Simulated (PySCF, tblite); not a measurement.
# C₃H₁₁BOSi₂: geometry, infrared bands and NMR shifts

Aim: predict the infrared bands and NMR shifts of C₃H₁₁BOSi₂ (`C=C[SiH2]CBO[SiH3]`).

The runs use tblite 0.8.0 and PySCF 2.14.0, with density-fitted response routines of our own; the level of theory stands in each step. All values are computed, except where a source is named. Atoms count from 0, in the outputs and in this text.

### 1 The molecule as given

18 atoms, charge 0, multiplicity 1; geometry from: force field or distance geometry start.

Bonds of the start (Å): C0–C1 1.33, C1–Si2 1.87, Si2–C3 1.87, C3–B4 1.61, B4–O5 1.48, O5–Si6 1.73, C0–H7 1.08, C0–H8 1.09, C1–H9 1.09, Si2–H10 1.49, Si2–H11 1.48, C3–H12 1.09, C3–H13 1.12, B4–H14 1.18, Si6–H15 1.47, Si6–H16 1.46, Si6–H17 1.46.

### 2 Relaxing the molecule with GFN2-xTB

What the job is given:

```
{"job": {"kind": "relax", "xc": "GFN2-xTB", "basis": "xTB"}, "charge": 0, "multiplicity": 1}
C     -2.228100     1.263700     0.486100
C     -2.785200     0.172000    -0.041400
Si    -1.672700    -1.322700    -0.199400
C     -0.261900    -0.764100    -1.296900
B      1.049200    -0.505900    -0.405800
O      2.292000    -0.356000    -1.187800
Si     3.441900     0.616200    -0.326600
H     -1.195900     1.332800     0.810600
H     -2.871800     2.135800     0.589800
H     -3.831200     0.144400    -0.337200
H     -2.413400    -2.433800    -0.849500
H     -1.218300    -1.695700     1.158200
H     -0.092000    -1.475200    -2.103700
H     -0.501000     0.216300    -1.780600
H      0.882900     0.131400     0.577500
H      4.590800    -0.264600    -0.044300
H      3.924400     1.650400    -1.233200
H      2.881700     1.161400     0.907800
```

Launch:

```
$ OMP_NUM_THREADS=1 python probes_run.py task.json out
```

One launch serves the whole session: the jobs run in the order shown.

Output:

```text
step      E/eV     max force
  0    -565.85707    4.005
  1    -566.28349    2.518
  2    -566.52329    2.394
  3    -566.61292    0.978
  4    -566.67207    0.492
  5    -566.70490    0.535
  6    -566.72918    0.453
  7    -566.75965    0.449
  8    -566.78285    0.466
  9    -566.80127    0.369
 10    -566.81622    0.390
 11    -566.83453    0.389
 12    -566.85558    0.416
 13    -566.87710    0.408
 14    -566.89760    0.415
 15    -566.91655    0.306
 16    -566.93201    0.287
 17    -566.94287    0.248
 18    -566.95072    0.195
 19    -566.95684    0.221
 20    -566.96481    0.222
 21    -566.97549    0.252
 22    -566.98769    0.255
 23    -566.99913    0.212
 24    -567.00867    0.182
 25    -567.01657    0.247
 26    -567.02515    0.245
 27    -567.03479    0.259
 28    -567.04345    0.228
 29    -567.04795    0.201
 30    -567.05472    0.192
 31    -567.05929    0.148
 32    -567.06763    0.150
 33    -567.07160    0.157
 34    -567.07702    0.132
 35    -567.08064    0.140
 36    -567.08492    0.134
 37    -567.08928    0.124
 38    -567.09320    0.132
 39    -567.09568    0.116
 40    -567.09762    0.098
 41    -567.09994    0.089
 42    -567.10237    0.099
 43    -567.10395    0.065
 44    -567.10463    0.051
 45    -567.10502    0.055
 46    -567.10552    0.046
 47    -567.10617    0.055
 48    -567.10670    0.066
 49    -567.10726    0.065
 50    -567.10786    0.053
 51    -567.10849    0.051
 52    -567.10904    0.062
 53    -567.10956    0.068
 54    -567.11015    0.069
 55    -567.11087    0.058
 56    -567.11168    0.059
 57    -567.11257    0.069
 58    -567.11357    0.073
 59    -567.11474    0.088
 60    -567.11592    0.083
 61    -567.11677    0.056
 62    -567.11728    0.048
 63    -567.11774    0.056
 64    -567.11830    0.074
 65    -567.11885    0.066
 66    -567.11923    0.035
 67    -567.11944    0.032
 68    -567.11959    0.036
 69    -567.11977    0.034
 70    -567.12002    0.044
 71    -567.12033    0.056
 72    -567.12059    0.045
 73    -567.12080    0.034
 74    -567.12101    0.035
 75    -567.12130    0.044
 76    -567.12169    0.056
 77    -567.12210    0.048
 78    -567.12247    0.047
 79    -567.12287    0.048
 80    -567.12350    0.069
 81    -567.12452    0.087
 82    -567.12575    0.090
 83    -567.12667    0.091
 84    -567.12787    0.088
 85    -567.12858    0.074
 86    -567.12975    0.062
 87    -567.13058    0.097
 88    -567.13154    0.084
 89    -567.13227    0.076
 90    -567.13296    0.057
 91    -567.13348    0.043
 92    -567.13392    0.071
 93    -567.13408    0.075
 94    -567.13455    0.037
 95    -567.13476    0.033
 96    -567.13500    0.028
 97    -567.13514    0.030
 98    -567.13532    0.023
 99    -567.13545    0.030
100    -567.13559    0.030
101    -567.13576    0.032
102    -567.13602    0.042
103    -567.13630    0.035
104    -567.13650    0.025
105    -567.13661    0.026
106    -567.13673    0.028
107    -567.13696    0.033
108    -567.13740    0.053
109    -567.13809    0.080
110    -567.13883    0.094
111    -567.13948    0.079
112    -567.13972    0.111
113    -567.14031    0.075
114    -567.14074    0.055
115    -567.14128    0.042
116    -567.14156    0.056
117    -567.14186    0.048
118    -567.14257    0.074
119    -567.14347    0.049
120    -567.14385    0.104
121    -567.14459    0.074
122    -567.14510    0.068
123    -567.14595    0.085
124    -567.14704    0.099
125    -567.14868    0.136
126    -567.15006    0.135
127    -567.15120    0.103
128    -567.15227    0.209
129    -567.15380    0.093
130    -567.15580    0.111
131    -567.15993    0.329
132    -567.16631    0.214
133    -567.17279    0.245
134    -567.17857    0.596
135    -567.18607    0.282
136    -567.19299    0.218
137    -567.19456    0.440
138    -567.19803    0.374
139    -567.20472    0.310
140    -567.20667    0.161
141    -567.20969    0.246
142    -567.21157    0.166
143    -567.21448    0.090
144    -567.21723    0.122
145    -567.22038    0.152
146    -567.22399    0.162
147    -567.22648    0.149
148    -567.22814    0.124
149    -567.22979    0.093
150    -567.23108    0.118
151    -567.23244    0.145
152    -567.23449    0.082
153    -567.23640    0.080
154    -567.23759    0.073
155    -567.23898    0.075
156    -567.24003    0.120
157    -567.24124    0.091
158    -567.24247    0.106
159    -567.24375    0.111
160    -567.24465    0.060
161    -567.24520    0.048
162    -567.24583    0.052
163    -567.24628    0.061
164    -567.24673    0.055
165    -567.24722    0.057
166    -567.24802    0.071
167    -567.24921    0.086
168    -567.25067    0.099
169    -567.25232    0.100
170    -567.25413    0.135
171    -567.25594    0.158
172    -567.25985    0.112
173    -567.26914    0.228
174    -567.27531    0.233
175    -567.27514    0.400
176    -567.28304    0.149
177    -567.28642    0.125
178    -567.29101    0.147
179    -567.29457    0.166
180    -567.29762    0.194
181    -567.29957    0.238
182    -567.30134    0.140
183    -567.30227    0.087
184    -567.30273    0.079
185    -567.30300    0.048
186    -567.30346    0.045
187    -567.30380    0.052
188    -567.30409    0.061
189    -567.30440    0.052
190    -567.30475    0.044
191    -567.30504    0.041
192    -567.30525    0.030
193    -567.30543    0.035
194    -567.30562    0.035
195    -567.30581    0.038
196    -567.30598    0.030
197    -567.30611    0.033
198    -567.30622    0.031
199    -567.30635    0.036
200    -567.30650    0.033
201    -567.30665    0.029
202    -567.30679    0.027
203    -567.30690    0.024
204    -567.30700    0.025
205    -567.30708    0.029
206    -567.30716    0.024
207    -567.30722    0.020
208    -567.30728    0.020
209    -567.30733    0.018
210    -567.30737    0.013
211    -567.30742    0.014
212    -567.30746    0.013
213    -567.30749    0.015
214    -567.30753    0.017
215    -567.30757    0.015
216    -567.30763    0.021
217    -567.30772    0.028
218    -567.30784    0.026
219    -567.30797    0.021
220    -567.30809    0.020
221    -567.30821    0.032
222    -567.30839    0.046
223    -567.30867    0.057
224    -567.30902    0.056
225    -567.30931    0.043
226    -567.30953    0.030
227    -567.30971    0.032
228    -567.30986    0.035
229    -567.30997    0.044
230    -567.31007    0.028
231    -567.31014    0.017
232    -567.31018    0.014
233    -567.31022    0.013
234    -567.31024    0.009
```

Step by step: (not every step is listed)

```tsv
step	energy from step 0 (eV)	largest force (eV/Å)
0	0.0000	4.0046
1	-0.4264	2.5181
2	-0.6662	2.3937
3	-0.7559	0.9781
4	-0.8150	0.4923
5	-0.8478	0.5350
6	-0.8721	0.4526
7	-0.9026	0.4492
8	-0.9258	0.4665
30	-1.1976	0.1915
52	-1.2520	0.0621
74	-1.2639	0.0346
96	-1.2779	0.0282
118	-1.2855	0.0735
140	-1.3496	0.1610
162	-1.3888	0.0521
184	-1.4457	0.0794
206	-1.4501	0.0243
228	-1.4528	0.0354
229	-1.4529	0.0444
230	-1.4530	0.0283
231	-1.4531	0.0170
232	-1.4531	0.0141
233	-1.4531	0.0128
234	-1.4532	0.0086
```

Close pairs (by a distance rule), those that changed most:

```tsv
bond	before (Å)	after (Å)	change (Å)
B4–O5	1.476	1.324	-0.152
O5–Si6	1.735	1.610	-0.125
Si2–C3	1.873	1.907	+0.035
C3–B4	1.606	1.572	-0.034
C3–H13	1.119	1.089	-0.030
C1–Si2	1.870	1.885	+0.015
C0–C1	1.334	1.324	-0.010
Si2–H10	1.485	1.476	-0.010
```

The final coordinates are the input of the step that follows.

### 3 Vibrational analysis with GFN2-xTB

What the job is given:

```
{"job": {"kind": "ir", "xc": "GFN2-xTB", "basis": "xTB"}, "charge": 0, "multiplicity": 1}
C     -2.641022     1.069260     0.436902
C     -2.398326    -0.224658     0.582117
Si    -0.979262    -1.170930    -0.220859
C     -0.119887    -0.153623    -1.586509
B      0.735879     1.022917    -0.991270
O      1.933391     0.804814    -0.469197
Si     3.140866    -0.151441    -0.000512
H     -2.014531     1.693423    -0.179403
H     -3.468235     1.565732     0.923156
H     -3.063156    -0.801040     1.216031
H     -1.535374    -2.393344    -0.832070
H     -0.021035    -1.572398     0.822596
H      0.522118    -0.851983    -2.124115
H     -0.879453     0.195193    -2.284457
H      0.343254     2.137891    -0.972082
H      2.919477    -1.564023    -0.330980
H      4.307803     0.366402    -0.714007
H      3.208734     0.034124     1.448242
```

Output:

```text
mode    cm-1     km/mol
  1      22.3      0.16
  2      52.9      0.19
  3      64.9      0.06
  4      71.4      0.05
  5      99.2      0.30
  6     140.5      0.29
  7     158.1      1.21
  8     235.4      1.68
  9     349.8      6.69
 10     386.4     11.35
 11     408.4      2.04
 12     521.8     45.12
 13     599.3     49.49
 14     605.6     47.01
 15     632.2     68.32
 16     644.7     25.91
 17     672.9    144.43
 18     695.3     15.20
 19     734.8    130.22
 20     756.0    194.29
 21     776.9     45.19
 22     789.1     98.57
 23     801.8    341.49
 24     821.5    491.99
 25     833.7    236.93
 26     923.9     12.56
 27     947.3     54.87
 28    1010.2     11.74
 29    1032.3     10.28
 30    1046.3     41.39
 31    1107.3    112.51
 32    1136.9    150.39
 33    1278.0      3.58
 34    1364.7    680.50
 35    1419.5      1.33
 36    1465.1      7.13
 37    1667.0     13.43
 38    2157.2    454.85
 39    2184.7    223.88
 40    2211.2    344.93
 41    2261.1    391.81
 42    2273.7    120.41
 43    2514.5    193.49
 44    2979.7     42.25
 45    2995.5     34.69
 46    3020.5     43.26
 47    3067.3     51.14
 48    3109.6     35.33
```

Which atoms move in the most intense modes:

```tsv
cm⁻¹	km/mol	atoms
802	341.5	H15 46 %, H16 14 %, H17 12 %
822	492.0	H16 13 %, C3 13 %, H17 12 %, H15 10 %
834	236.9	H17 16 %, H15 15 %, H16 15 %, Si6 14 %
1365	680.5	B4 47 %, O5 46 %
2157	454.9	H10 87 %
2185	223.9	H11 86 %
2211	344.9	H15 88 %
2261	391.8	H16 56 %, H17 40 %
```

### 4 NMR shieldings: PBE0/pcSseg-1

Same as in step 3 but for these lines:

```diff
@@ -1,2 +1,2 @@
-{"job": {"kind": "ir", "xc": "GFN2-xTB", "basis": "xTB"}, "charge": 0, "multiplicity": 1}
+{"job": {"kind": "nmr", "xc": "PBE0", "basis": "pcSseg-1"}, "charge": 0, "multiplicity": 1}
 C     -2.641022     1.069260     0.436902
```

With the program's defaults for keys left out, this is: GIAO PBE0/pcSseg-1 NMR shielding, non-relativistic, gas phase.

Output:

```text
coarse grid: 15504 points
cycle   1  E = -799.3222971562  dE =  5.359e-01  |g| = 7.673e-01  |ddm| = 3.706e+00
cycle   2  E = -799.1753686404  dE =  1.469e-01  |g| = 1.162e+00  |ddm| = 1.528e+00
cycle   3  E = -799.4354120930  dE = -2.600e-01  |g| = 1.303e-01  |ddm| = 1.060e+00
cycle   4  E = -799.4385357452  dE = -3.124e-03  |g| = 4.240e-02  |ddm| = 1.242e-01
cycle   5  E = -799.4389881373  dE = -4.524e-04  |g| = 6.227e-03  |ddm| = 4.193e-02
cycle   6  E = -799.4389972559  dE = -9.119e-06  |g| = 1.963e-03  |ddm| = 8.226e-03
final grid: 138984 points
cycle   7  E = -799.4883233912  dE = -2.914e-05  |g| = 1.017e-02  |ddm| = 2.407e-02
cycle   8  E = -799.4882996745  dE =  2.372e-05  |g| = 1.510e-02  |ddm| = 1.725e-02
cycle   9  E = -799.4883449253  dE = -4.525e-05  |g| = 1.277e-03  |ddm| = 1.044e-02
cycle  10  E = -799.4883452730  dE = -3.477e-07  |g| = 2.347e-04  |ddm| = 1.277e-03
cycle  11  E = -799.4883452851  dE = -1.206e-08  |g| = 5.942e-05  |ddm| = 2.634e-04
cycle  12  E = -799.4883452857  dE = -6.576e-10  |g| = 3.349e-05  |ddm| = 8.103e-05
cycle  13  E = -799.4883452860  dE = -2.774e-10  |g| = 7.707e-06  |ddm| = 2.859e-05
converged SCF energy = -799.4883452860

GIAO shielding tensors (ppm)
atom      isotropic    diamagn.    paramagn.     s11        s22        s33       span
  0 C       42.603     255.635    -213.032    -83.158     45.705    165.261    248.419
  1 C       45.455     262.566    -217.111    -70.413     30.198    176.578    246.991
  2 Si     393.748     882.927    -489.179    339.745    395.871    445.628    105.883
  3 C      177.497     261.224     -83.728    156.756    180.583    195.151     38.395
  4 B       52.619     194.719    -142.101     -2.806     58.536    102.125    104.931
  5 O      176.208     396.116    -219.908     20.821    127.898    379.904    359.083
  6 Si     397.150     880.053    -482.903    363.941    366.451    461.057     97.116
  7 H       25.357      34.179      -8.822     22.371     24.275     29.425      7.054
  8 H       25.151      28.435      -3.284     22.461     24.542     28.450      5.990
  9 H       25.236      29.877      -4.641     23.868     24.638     27.202      3.334
 10 H       26.975      30.186      -3.211     23.387     25.308     32.230      8.843
 11 H       27.139      32.431      -5.292     23.503     26.693     31.221      7.718
 12 H       31.211      33.447      -2.236     27.395     29.255     36.984      9.589
 13 H       30.754      32.737      -1.983     27.200     28.535     36.528      9.328
 14 H       25.909      31.375      -5.467     23.978     24.878     28.869      4.891
 15 H       26.352      30.411      -4.059     22.957     26.232     29.868      6.912
 16 H       26.530      28.025      -1.494     23.204     24.863     31.525      8.320
 17 H       26.543      29.909      -3.366     23.481     24.929     31.219      7.738
```

Wall time 50 s (1 thread of Arm Neoverse N1, shared host); peak memory 0.84 GiB.

Shifts follow as δ = σ(reference) − σ, with reference shieldings (ppm) from runs at the same level and on the same kind of geometry: ¹H TMS 31.72, ¹³C TMS 186.9, ²⁹Si TMS 349.2, ¹⁷O H2O 336.1, ¹¹B BF3·OEt2 100.1. The references are single molecules in the gas phase, so shifts against H2O, NH3, PH3, H3PO4 or CFCl3 are not on the usual liquid scales and can be off by tens of ppm. Atoms listed in one row are averaged.

```tsv
atoms	environment	σ (ppm)	δ (ppm)	δ scaled to CDCl3
C0	terminal =CH2 carbon	42.6	144.3	138.9
C1	alkene CH	45.5	141.5	136.2
C3	sp3 CH2 bonded to B and Si	177.5	9.4	7.3
H8	hydrogen on a terminal =CH2 carbon	25.15	6.57	6.30
H9	hydrogen on an alkene CH	25.24	6.48	6.22
H7	hydrogen on a terminal =CH2 carbon	25.36	6.36	6.10
H14	hydrogen on a boron bonded to C, O	25.91	5.81	–
H15, H16, H17	hydrogen on a silicon bonded to O	26.48	5.24	–
H10, H11	hydrogen on a silicon bonded to 2 C	27.06	4.66	–
H12, H13	hydrogen on an sp3 CH2 bonded to B and Si	30.98	0.73	0.80
Si2	silicon bonded to 2 C, 2 H	393.7	-44.6	–
Si6	silicon bonded to O, 3 H	397.1	-48.0	–
B4	boron bonded to C, O, H	52.6	47.4	–
O5	oxygen bonded to B, Si	176.2	159.9	–
```

The scaled column applies a straight-line fit of computed shieldings to shifts measured in CDCl3 (root-mean-square error 0.16 ppm for H, 1.9 ppm for C).

Charges from the same density, by scheme (e):

```tsv
atoms	Mulliken	IAO	Hirshfeld	ESP fit
C0	-0.16	-0.28	-0.08	-0.32
C1	-0.49	-0.42	-0.14	-0.30
Si2	0.68	0.77	0.34	0.51
C3	-0.77	-0.71	-0.23	-0.55
B4	0.45	0.28	0.19	0.52
O5	-0.57	-0.61	-0.24	-0.44
Si6	0.68	0.88	0.40	0.58
```

Mayer bond orders: C0–C1 2.00, C1–Si2 0.89, Si2–C3 0.91, C3–B4 0.98, B4–O5 1.16, O5–Si6 0.92.

### 5 Results

| quantity | value |
| --- | --- |
| strongest single infrared mode (GFN2-xTB) | 1365 cm⁻¹, 680 km/mol |
| zero-point energy (GFN2-xTB) | 78.7 kcal/mol |
| ¹³C shifts against TMS (PBE0/pcSseg-1) | 144.3, 141.5, 9.4 ppm |
| ¹H shifts against TMS (PBE0/pcSseg-1, means over atoms taken as alike) | 6.57, 6.48, 6.36, 5.81, 5.24, 4.66, 0.73 ppm |
| ²⁹Si shifts against TMS (PBE0/pcSseg-1) | -44.6, -48.0 ppm |
| ¹¹B shifts against BF3·OEt2 (PBE0/pcSseg-1) | 47.4 ppm |
| ¹⁷O shifts against H2O (PBE0/pcSseg-1) | 159.9 ppm |

Over 234 steps the energy fell by 1.453 eV; of the close pairs, B4–O5 changed most, 1.476 to 1.324 Å. All 48 modes are real, so the xTB geometry is a minimum. The strongest single mode, at 1365 cm⁻¹, moves mainly B4 and O5. GFN2-xTB is a fitted tight-binding method: band positions and strengths are rough. Its intensities can rank the bands wrongly. The most deshielded carbon is C0 (terminal =CH2 carbon), at 144.3 ppm: an sp2 carbon of a C=C bond. At PBE0/pcSseg-1: The largest span, 359 ppm, is at O5, where the paramagnetic term is -220 ppm.
